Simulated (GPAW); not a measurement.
Runs of GPAW 26.7.0 on MgB. It takes space group Pm-3m (No. 221, cubic). The conventional cell has a = 2.895 Å, b = 2.895 Å, c = 2.895 Å, α = 90.00°, β = 90.00°, γ = 90.00°. Mg (site symmetry m-3m) is surrounded by 8 B at 2.51 Å. B (site symmetry m-3m) is surrounded by 8 Mg at 2.51 Å. The cell was built by a generator and needn't be a form met in nature.

| level | potentials or basis | eigensolver | gap on the mesh (eV) | pressure (GPa) | relaxed volume (Å³/atom) |
| --- | --- | --- | --- | --- | --- |
| PW91 | PAW data sets generated in the run's folder for this functional, pw | - | none | 0.1 | - |
| PBEsol | PAW data sets generated in the run's folder for this functional, pw | - | none | 0.0 | (a) |
| BLYP | PAW data sets generated in the run's folder for this functional, pw | davidson | none | 0.0 | 12.48 |
| revPBE | the program's PAW data sets (release 1.2.1) made for this functional, pw | - | none | 0.0 | 12.43 |
| LDA | the program's PAW data sets (release 1.2.1) made for this functional, pw | - | none | 0.0 | 11.41 |

Alike in all rows: task relaxation of cell and atoms; no spin polarisation; cell relaxed; k mesh 9 × 9 × 9; cutoff (eV) 800; smearing fermi-dirac 0.05 eV.

Task: Estimate the missing entries.

Result: (a) 11.86.

Caveats: the real-space grid changes only in steps as the cell moves; the relaxation stopped at its first step, so nothing moved (some runs).

A gap of «none» marks a metal or a gap under the smearing width.

Wall time of the runs with 2 atoms in the input: PW91 cell relaxation, 8.4 s; BLYP cell relaxation, 16 s; revPBE cell relaxation, 17 s; PBEsol cell relaxation, 18 s; LDA cell relaxation, 23 s. They ran on one thread of Arm Neoverse V2. Each time covers all that its run computed. The hosts were shared, so the times are rough.
